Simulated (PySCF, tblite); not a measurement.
# C6H6P2: diradical character, part 2 of 4

tblite 0.8.0 and PySCF 2.14.0. Atoms count from 0. The steps go on from the part before.

## (8) Diradical character: r2SCAN/def2-SVP, geometry of multiplicity 3

The job: settings as JSON, then the geometry in Å.

```
{"job": {"kind": "bs", "xc": "r2SCAN", "basis": "def2-SVP", "rks": true, "grid": 2}, "charge": 0, "high_spin_multiplicity": 3}
P      1.188978     2.494175     0.615529
C      0.216665     1.030936     0.245372
C      0.818395    -0.224706    -0.038174
P      2.642154    -0.513107    -0.063065
C      0.004734    -1.323522    -0.319020
C     -1.387460    -1.211138    -0.325793
C     -1.983792     0.018122    -0.048484
C     -1.191425     1.125535     0.233293
H      3.004831     0.638885    -0.829829
H      2.952792     0.133222     1.174899
H      0.471671    -2.287864    -0.538179
H     -2.003614    -2.085292    -0.548526
H     -3.072087     0.115406    -0.052088
H     -1.663199     2.088303     0.449635
```

Method: r2SCAN/def2-SVP high-spin, broken-symmetry and restricted single points, gas phase.

Log:

```text
high-spin state, multiplicity 3
final grid: 123336 points
cycle   1  E = -914.3107554653  dE = -4.547e-02  |g| = 6.979e-02  |ddm| = 9.548e-01
cycle   2  E = -914.3122038953  dE = -1.448e-03  |g| = 9.249e-02  |ddm| = 2.792e-01
cycle   3  E = -914.3177943544  dE = -5.590e-03  |g| = 3.072e-02  |ddm| = 1.659e-01
cycle   4  E = -914.3189784612  dE = -1.184e-03  |g| = 2.227e-02  |ddm| = 7.378e-02
cycle   5  E = -914.3199603293  dE = -9.819e-04  |g| = 1.775e-02  |ddm| = 9.691e-02
cycle   6  E = -914.3203729152  dE = -4.126e-04  |g| = 4.376e-03  |ddm| = 5.621e-02
cycle   7  E = -914.3204161819  dE = -4.327e-05  |g| = 2.439e-03  |ddm| = 2.161e-02
cycle   8  E = -914.3204211571  dE = -4.975e-06  |g| = 1.686e-03  |ddm| = 6.964e-03
cycle   9  E = -914.3204232545  dE = -2.097e-06  |g| = 6.482e-04  |ddm| = 4.214e-03
cycle  10  E = -914.3204234864  dE = -2.318e-07  |g| = 3.313e-04  |ddm| = 1.282e-03
cycle  11  E = -914.3204235572  dE = -7.086e-08  |g| = 7.444e-05  |ddm| = 5.565e-04
cycle  12  E = -914.3204235590  dE = -1.731e-09  |g| = 6.420e-05  |ddm| = 2.107e-04
converged SCF energy = -914.3204235590

broken-symmetry state, M_S = 0, start: spins of the second site flipped
final grid: 123336 points
cycle   1  E = -914.3089074161  dE = -4.988e-03  |g| = 1.354e-02  |ddm| = 1.971e-01
cycle   2  E = -914.3092518486  dE = -3.444e-04  |g| = 8.960e-03  |ddm| = 4.300e-02
cycle   3  E = -914.3093024754  dE = -5.063e-05  |g| = 1.113e-02  |ddm| = 3.072e-02
cycle   4  E = -914.3094276308  dE = -1.252e-04  |g| = 4.519e-03  |ddm| = 2.290e-02
cycle   5  E = -914.3094599536  dE = -3.232e-05  |g| = 3.026e-03  |ddm| = 1.215e-02
cycle   6  E = -914.3094816006  dE = -2.165e-05  |g| = 1.971e-03  |ddm| = 1.424e-02
cycle   7  E = -914.3094891561  dE = -7.555e-06  |g| = 6.695e-04  |ddm| = 1.013e-02
cycle   8  E = -914.3094895454  dE = -3.893e-07  |g| = 2.723e-04  |ddm| = 1.698e-03
cycle   9  E = -914.3094896135  dE = -6.808e-08  |g| = 1.462e-04  |ddm| = 6.863e-04
cycle  10  E = -914.3094896442  dE = -3.070e-08  |g| = 9.338e-05  |ddm| = 4.549e-04
cycle  11  E = -914.3094896703  dE = -2.610e-08  |g| = 6.782e-05  |ddm| = 4.152e-04
cycle  12  E = -914.3094896967  dE = -2.642e-08  |g| = 5.498e-05  |ddm| = 4.583e-04
cycle  13  E = -914.3094897212  dE = -2.445e-08  |g| = 5.181e-05  |ddm| = 4.496e-04
cycle  14  E = -914.3094897587  dE = -3.757e-08  |g| = 4.821e-05  |ddm| = 7.272e-04
cycle  15  E = -914.3094898741  dE = -1.154e-07  |g| = 3.854e-05  |ddm| = 2.633e-03
cycle  16  E = -914.3094899916  dE = -1.175e-07  |g| = 2.508e-05  |ddm| = 4.173e-03
cycle  17  E = -914.3094900210  dE = -2.940e-08  |g| = 1.713e-05  |ddm| = 2.129e-03
cycle  18  E = -914.3094900275  dE = -6.552e-09  |g| = 1.308e-05  |ddm| = 9.309e-04
converged SCF energy = -914.3094900275

<S^2> high spin = 2.0349, broken symmetry = 1.0315
E(HS) - E(BS) = -2399.63 cm-1
J_noodleman = 2399.63 cm-1
J_unprojected = 1199.82 cm-1
J_yamaguchi = 2391.56 cm-1

restricted closed-shell singlet
final grid: 123336 points
cycle   1  E = -914.1849180896  dE =  7.360e-02  |g| = 4.475e-01  |ddm| = 2.327e+00
cycle   2  E = -912.8457515902  dE =  1.339e+00  |g| = 1.745e+00  |ddm| = 2.928e+00
cycle   3  E = -914.2234071014  dE = -1.378e+00  |g| = 3.407e-01  |ddm| = 2.076e+00
cycle   4  E = -914.2543196193  dE = -3.091e-02  |g| = 2.020e-01  |ddm| = 2.312e+00
cycle   5  E = -914.2503930458  dE =  3.927e-03  |g| = 1.923e-01  |ddm| = 2.317e+00
cycle   6  E = -914.2583836635  dE = -7.991e-03  |g| = 1.452e-01  |ddm| = 2.310e+00
cycle   7  E = -914.2472728349  dE =  1.111e-02  |g| = 2.079e-01  |ddm| = 2.316e+00
cycle   8  E = -914.2491602287  dE = -1.887e-03  |g| = 1.955e-01  |ddm| = 6.146e-02
cycle   9  E = -914.2498671142  dE = -7.069e-04  |g| = 1.910e-01  |ddm| = 1.960e-02
cycle  10  E = -914.2551707573  dE = -5.304e-03  |g| = 1.691e-01  |ddm| = 2.316e+00
cycle  11  E = -914.2581086222  dE = -2.938e-03  |g| = 1.463e-01  |ddm| = 8.767e-02
cycle  12  E = -914.2339969725  dE =  2.411e-02  |g| = 2.762e-01  |ddm| = 2.302e+00
cycle  13  E = -914.2618791453  dE = -2.788e-02  |g| = 1.212e-01  |ddm| = 2.223e+00
cycle  14  E = -914.2492673269  dE =  1.261e-02  |g| = 1.986e-01  |ddm| = 2.305e+00
cycle  15  E = -914.2466523484  dE =  2.615e-03  |g| = 2.094e-01  |ddm| = 3.832e-01
cycle  16  E = -914.2482859536  dE = -1.634e-03  |g| = 2.037e-01  |ddm| = 3.009e-01
cycle  17  E = -914.2524742356  dE = -4.188e-03  |g| = 1.809e-01  |ddm| = 2.052e-01
cycle  18  E = -914.2469963747  dE =  5.478e-03  |g| = 2.075e-01  |ddm| = 5.203e-01
cycle  19  E = -914.2576889750  dE = -1.069e-02  |g| = 1.559e-01  |ddm| = 2.292e+00
cycle  20  E = -914.2578040534  dE = -1.151e-04  |g| = 1.552e-01  |ddm| = 4.028e-02
cycle  21  E = -914.2638389935  dE = -6.035e-03  |g| = 1.094e-01  |ddm| = 4.094e-01
cycle  22  E = -914.2590444720  dE =  4.795e-03  |g| = 1.425e-01  |ddm| = 1.043e+00
cycle  23  E = -914.2530590687  dE =  5.985e-03  |g| = 1.709e-01  |ddm| = 2.308e+00
cycle  24  E = -914.2667779611  dE = -1.372e-02  |g| = 7.285e-02  |ddm| = 1.444e+00
cycle  25  E = -914.2674219060  dE = -6.439e-04  |g| = 6.838e-02  |ddm| = 2.258e+00
cycle  26  E = -914.2574007921  dE =  1.002e-02  |g| = 1.431e-01  |ddm| = 1.908e+00
cycle  27  E = -914.2559986145  dE =  1.402e-03  |g| = 1.514e-01  |ddm| = 1.584e-01
cycle  28  E = -914.2551186774  dE =  8.799e-04  |g| = 1.557e-01  |ddm| = 1.301e-01
cycle  29  E = -914.2548878407  dE =  2.308e-04  |g| = 1.550e-01  |ddm| = 4.875e-01
cycle  30  E = -914.2671898097  dE = -1.230e-02  |g| = 6.768e-02  |ddm| = 1.297e+00
cycle  31  E = -914.2580880219  dE =  9.102e-03  |g| = 1.501e-01  |ddm| = 1.682e+00
cycle  32  E = -914.2558262202  dE =  2.262e-03  |g| = 1.487e-01  |ddm| = 2.321e+00
cycle  33  E = -914.2653506669  dE = -9.524e-03  |g| = 9.357e-02  |ddm| = 1.912e+00
cycle  34  E = -914.2599314630  dE =  5.419e-03  |g| = 1.328e-01  |ddm| = 1.028e+00
cycle  35  E = -914.2646044389  dE = -4.673e-03  |g| = 9.577e-02  |ddm| = 1.921e+00
SCF not converged, last energy = -914.2646044389
restart with level shift 0.3
final grid: 123336 points
cycle   1  E = -914.2626495018  dE = -4.127e-03  |g| = 6.583e-02  |ddm| = 4.640e-01
cycle   2  E = -914.2635800124  dE = -9.305e-04  |g| = 5.067e-02  |ddm| = 1.385e-01
cycle   3  E = -914.2642419065  dE = -6.619e-04  |g| = 1.933e-02  |ddm| = 6.316e-02
cycle   4  E = -914.2643789127  dE = -1.370e-04  |g| = 6.480e-03  |ddm| = 4.561e-02
cycle   5  E = -914.2644016135  dE = -2.270e-05  |g| = 2.145e-03  |ddm| = 2.213e-02
cycle   6  E = -914.2644068394  dE = -5.226e-06  |g| = 1.259e-03  |ddm| = 9.609e-03
cycle   7  E = -914.2644089856  dE = -2.146e-06  |g| = 7.807e-04  |ddm| = 4.913e-03
cycle   8  E = -914.2644098718  dE = -8.862e-07  |g| = 5.440e-04  |ddm| = 3.016e-03
cycle   9  E = -914.2644102670  dE = -3.952e-07  |g| = 3.813e-04  |ddm| = 1.890e-03
cycle  10  E = -914.2644104431  dE = -1.762e-07  |g| = 2.909e-04  |ddm| = 1.195e-03
cycle  11  E = -914.2644105282  dE = -8.507e-08  |g| = 2.219e-04  |ddm| = 7.392e-04
cycle  12  E = -914.2644105697  dE = -4.144e-08  |g| = 1.665e-04  |ddm| = 4.906e-04
cycle  13  E = -914.2644105930  dE = -2.333e-08  |g| = 1.069e-04  |ddm| = 3.390e-04
cycle  14  E = -914.2644106028  dE = -9.856e-09  |g| = 8.127e-05  |ddm| = 2.321e-04
level shift removed, Fock matrix diagonalised once more
converged SCF energy = -914.2644106028
```

Run time: 4.7 min. Hardware: 1 thread of Arm Neoverse N1, shared host; peak memory 0.57 GiB.

Key values:

| quantity | value |
| --- | --- |
| J (Yamaguchi) | 2392 cm⁻¹ |
| low less high spin, projected | 13.9 kcal/mol |
| closed shell less high spin (no spin gap: the broken-symmetry state lies far lower) | 35.1 kcal/mol |

## (9) Diradical character: LC-wPBE/def2-SVP, geometry of multiplicity 3

Settings changed since step 8:

```diff
@@ -1,2 +1,2 @@
-{"job": {"kind": "bs", "xc": "r2SCAN", "basis": "def2-SVP", "rks": true, "grid": 2}, "charge": 0, "high_spin_multiplicity": 3}
+{"job": {"kind": "bs", "xc": "LC-wPBE", "basis": "def2-SVP", "rks": true, "grid": 1}, "charge": 0, "high_spin_multiplicity": 3}
 P      1.188978     2.494175     0.615529
```

With the program's defaults for keys left out, this is: LC-wPBE/def2-SVP high-spin, broken-symmetry and restricted single points, gas phase.

Log:

```text
high-spin state, multiplicity 3
final grid: 58736 points
cycle   1  E = -914.1069377686  dE = -3.599e-02  |g| = 5.915e-02  |ddm| = 6.282e-01
cycle   2  E = -914.1114510126  dE = -4.513e-03  |g| = 3.790e-02  |ddm| = 1.478e-01
cycle   3  E = -914.1133331984  dE = -1.882e-03  |g| = 2.360e-02  |ddm| = 6.156e-02
cycle   4  E = -914.1155304024  dE = -2.197e-03  |g| = 1.559e-02  |ddm| = 8.438e-02
cycle   5  E = -914.1168424873  dE = -1.312e-03  |g| = 1.074e-02  |ddm| = 7.337e-02
cycle   6  E = -914.1176780317  dE = -8.355e-04  |g| = 4.600e-03  |ddm| = 8.244e-02
cycle   7  E = -914.1178528135  dE = -1.748e-04  |g| = 2.018e-03  |ddm| = 4.057e-02
cycle   8  E = -914.1178887978  dE = -3.598e-05  |g| = 6.835e-04  |ddm| = 2.316e-02
cycle   9  E = -914.1178907949  dE = -1.997e-06  |g| = 3.553e-04  |ddm| = 4.559e-03
cycle  10  E = -914.1178910864  dE = -2.914e-07  |g| = 1.425e-04  |ddm| = 1.103e-03
cycle  11  E = -914.1178911497  dE = -6.337e-08  |g| = 6.646e-05  |ddm| = 5.997e-04
cycle  12  E = -914.1178911522  dE = -2.466e-09  |g| = 3.774e-05  |ddm| = 2.400e-04
converged SCF energy = -914.1178911522

broken-symmetry state, M_S = 0, start: spins of the second site flipped
final grid: 58736 points
cycle   1  E = -914.1036535961  dE = -4.649e-03  |g| = 2.268e-02  |ddm| = 1.554e-01
cycle   2  E = -914.1044770445  dE = -8.234e-04  |g| = 1.110e-02  |ddm| = 5.362e-02
cycle   3  E = -914.1049178126  dE = -4.408e-04  |g| = 6.637e-03  |ddm| = 4.143e-02
cycle   4  E = -914.1052024592  dE = -2.846e-04  |g| = 5.128e-03  |ddm| = 3.296e-02
cycle   5  E = -914.1054190137  dE = -2.166e-04  |g| = 3.169e-03  |ddm| = 3.739e-02
cycle   6  E = -914.1055105830  dE = -9.157e-05  |g| = 1.696e-03  |ddm| = 2.840e-02
cycle   7  E = -914.1055358566  dE = -2.527e-05  |g| = 6.433e-04  |ddm| = 1.880e-02
cycle   8  E = -914.1055375316  dE = -1.675e-06  |g| = 2.764e-04  |ddm| = 4.037e-03
cycle   9  E = -914.1055377657  dE = -2.341e-07  |g| = 1.061e-04  |ddm| = 1.805e-03
cycle  10  E = -914.1055377989  dE = -3.319e-08  |g| = 7.276e-05  |ddm| = 3.895e-04
cycle  11  E = -914.1055378159  dE = -1.705e-08  |g| = 5.058e-05  |ddm| = 2.432e-04
cycle  12  E = -914.1055378332  dE = -1.728e-08  |g| = 4.184e-05  |ddm| = 2.780e-04
cycle  13  E = -914.1055378334  dE = -1.751e-10  |g| = 3.879e-05  |ddm| = 1.831e-04
converged SCF energy = -914.1055378334

<S^2> high spin = 2.0657, broken symmetry = 1.0656
E(HS) - E(BS) = -2711.24 cm-1
J_noodleman = 2711.24 cm-1
J_unprojected = 1355.62 cm-1
J_yamaguchi = 2711.08 cm-1

restricted closed-shell singlet
final grid: 58736 points
cycle   1  E = -914.0621614442  dE = -3.230e-03  |g| = 5.032e-02  |ddm| = 4.122e-01
cycle   2  E = -914.0627238227  dE = -5.624e-04  |g| = 4.012e-02  |ddm| = 1.195e-01
cycle   3  E = -914.0631707668  dE = -4.469e-04  |g| = 5.299e-03  |ddm| = 5.664e-02
cycle   4  E = -914.0632050449  dE = -3.428e-05  |g| = 3.535e-03  |ddm| = 2.143e-02
cycle   5  E = -914.0632168098  dE = -1.176e-05  |g| = 1.462e-03  |ddm| = 1.283e-02
cycle   6  E = -914.0632185158  dE = -1.706e-06  |g| = 4.257e-04  |ddm| = 4.129e-03
cycle   7  E = -914.0632188155  dE = -2.997e-07  |g| = 9.755e-05  |ddm| = 1.889e-03
cycle   8  E = -914.0632188281  dE = -1.262e-08  |g| = 4.737e-05  |ddm| = 3.662e-04
cycle   9  E = -914.0632188338  dE = -5.743e-09  |g| = 3.842e-05  |ddm| = 2.025e-04
converged SCF energy = -914.0632188338
```

Wall time 79 s (1 thread of Arm Neoverse N1, shared host); peak memory 0.75 GiB.

Key values:

| quantity | value |
| --- | --- |
| J (Yamaguchi) | 2711 cm⁻¹ |
| low less high spin, projected | 16.0 kcal/mol |
| closed shell less high spin (no spin gap: the broken-symmetry state lies far lower) | 34.3 kcal/mol |

## (10) Diradical character: CASSCF and SC-NEVPT2/def2-SVP (6,6), geometry of multiplicity 3

Settings changed since step 9:

```diff
@@ -1,2 +1,2 @@
-{"job": {"kind": "bs", "xc": "LC-wPBE", "basis": "def2-SVP", "rks": true, "grid": 1}, "charge": 0, "high_spin_multiplicity": 3}
+{"job": {"kind": "cas", "basis": "def2-SVP", "active": "frontier", "max": 6, "thr": 0.005, "orbitals": "low"}, "charge": 0, "high_spin_multiplicity": 3}
 P      1.188978     2.494175     0.615529
```

Method: CASSCF and SC-NEVPT2/def2-SVP spin states, gas phase.

Log:

```text
start orbitals: natural orbitals of the high-spin HF determinant (converged)
active space: 6 electrons in 6 orbitals, 33 closed; orbitals optimised for multiplicities 1
macro   0  E = -911.7384717150  dE =  0.000e+00  |g| = 8.185e-02
macro   1  E = -911.7480441695  dE = -9.572e-03  |g| = 2.416e-02
macro   2  E = -911.7485051142  dE = -4.609e-04  |g| = 1.063e-02
macro   3  E = -911.7485482774  dE = -4.316e-05  |g| = 3.579e-03
macro   4  E = -911.7485518802  dE = -3.603e-06  |g| = 1.197e-03
macro   5  E = -911.7485531349  dE = -1.255e-06  |g| = 7.819e-04
macro   6  E = -911.7485546164  dE = -1.482e-06  |g| = 1.148e-03
macro   7  E = -911.7485585883  dE = -3.972e-06  |g| = 2.519e-03
macro   8  E = -911.7485852271  dE = -2.664e-05  |g| = 1.273e-02
macro   9  E = -911.7474837282  step rejected
macro  10  E = -911.7485776285  step rejected
macro  11  E = -911.7485917433  dE = -6.516e-06  |g| = 1.554e-02
...
macro  34  E = -911.7503807311  dE = -4.222e-06  |g| = 1.770e-03
macro  35  E = -911.7503842644  dE = -3.533e-06  |g| = 1.064e-03
macro  36  E = -911.7503852174  dE = -9.531e-07  |g| = 9.942e-04
macro  37  E = -911.7503866505  dE = -1.433e-06  |g| = 7.324e-04
macro  38  E = -911.7503874064  dE = -7.559e-07  |g| = 8.393e-04
macro  39  E = -911.7503884751  dE = -1.069e-06  |g| = 1.041e-03
macro  40  E = -911.7503893690  dE = -8.939e-07  |g| = 9.698e-04
macro  41  E = -911.7503898539  dE = -4.850e-07  |g| = 4.968e-04
macro  42  E = -911.7503899596  dE = -1.057e-07  |g| = 1.867e-04
macro  43  E = -911.7503899747  dE = -1.511e-08  |g| = 9.171e-05
CASSCF converged, mean energy = -911.7503899747
2S+1 = 3  root 0  E(CAS) = -911.79014258  E(NEVPT2) = -912.73248889  occupations 1.934 1.930 1.001 1.000 0.070 0.065
2S+1 = 3  root 1  E(CAS) = -911.64980515  E(NEVPT2) = -912.60640242  occupations 1.870 1.533 1.080 1.000 0.391 0.126
2S+1 = 1  root 0  E(CAS) = -911.75038997  E(NEVPT2) = -912.69753345  occupations 1.932 1.925 1.001 1.000 0.076 0.067
2S+1 = 1  root 1  E(CAS) = -911.74528295  E(NEVPT2) = -912.69346159  occupations 1.936 1.935 1.120 0.882 0.064 0.063
2S+1 = 1  root 2  E(CAS) = -911.70386505  E(NEVPT2) = -912.65548194  occupations 1.938 1.935 1.119 0.881 0.064 0.062
D(spin-spin) = 0.3031 cm-1, E/D = 0.006
D(spin-orbit) = 2.5566 cm-1, D(total) = 2.8597 cm-1, E/D = 0.001
```

Run time: 37 s. Hardware: 1 thread of Arm Neoverse N1, shared host; peak memory 0.66 GiB.

J and the spin gap of this run are not to be taken as properties: the orbitals were optimised for multiplicity 1 alone, so the other state lies too high.

## (11) Diradical character: CASSCF and SC-NEVPT2/def2-SV(P) (8,8), geometry of multiplicity 3

Settings changed since step 10:

```diff
@@ -1,2 +1,2 @@
-{"job": {"kind": "cas", "basis": "def2-SVP", "active": "frontier", "max": 6, "thr": 0.005, "orbitals": "low"}, "charge": 0, "high_spin_multiplicity": 3}
+{"job": {"kind": "cas", "basis": "def2-SV(P)", "active": "natural", "max": 8, "x2c": false}, "charge": 0, "high_spin_multiplicity": 3}
 P      1.188978     2.494175     0.615529
```

With the program's defaults for keys left out, this is: CASSCF and SC-NEVPT2/def2-SV(P) spin states, gas phase.

Log:

```text
start orbitals: natural orbitals of the high-spin HF determinant (converged)
active space: 8 electrons in 8 orbitals, 32 closed; orbitals optimised for multiplicities 3 1
macro   0  E = -911.7833495876  dE =  0.000e+00  |g| = 5.550e-02
macro   1  E = -911.7846333312  dE = -1.284e-03  |g| = 2.044e-02
macro   2  E = -911.7847878765  dE = -1.545e-04  |g| = 5.928e-03
macro   3  E = -911.7847924450  dE = -4.568e-06  |g| = 2.009e-03
macro   4  E = -911.7847930717  dE = -6.267e-07  |g| = 4.333e-04
macro   5  E = -911.7847931632  dE = -9.155e-08  |g| = 2.863e-04
CASSCF converged, mean energy = -911.7847931632
2S+1 = 3  root 0  E(CAS) = -911.80466256  E(NEVPT2) = -912.66994460  occupations 1.959 1.899 1.897 1.001 1.000 0.104 0.102 0.038
2S+1 = 3  root 1  E(CAS) = -911.68029928  occupations 1.916 1.811 1.469 1.099 1.000 0.439 0.191 0.075
2S+1 = 1  root 0  E(CAS) = -911.76492377  E(NEVPT2) = -912.63489824  occupations 1.956 1.896 1.892 1.001 1.000 0.109 0.105 0.040
2S+1 = 1  root 1  E(CAS) = -911.75856441  occupations 1.960 1.904 1.901 1.096 0.907 0.099 0.096 0.037
2S+1 = 1  root 2  E(CAS) = -911.71652711  occupations 1.960 1.909 1.902 1.094 0.906 0.099 0.093 0.037
D(spin-spin) = 0.3113 cm-1, E/D = 0.007
D(spin-orbit) = 2.2939 cm-1, D(total) = 2.6053 cm-1, E/D = 0.001
```

Wall time 20 s (1 thread of Arm Neoverse N1, shared host); peak memory 0.66 GiB.

In short:

| quantity | value |
| --- | --- |
| J (CASSCF) | 4361 cm⁻¹ |
| J (NEVPT2) | 3846 cm⁻¹ |
| low less high spin (NEVPT2) | 22.0 kcal/mol |
| diradical index y0 | 1.00 |
| zero-field D | 2.605 cm⁻¹ |

(Part 2 of 4 ends here.)
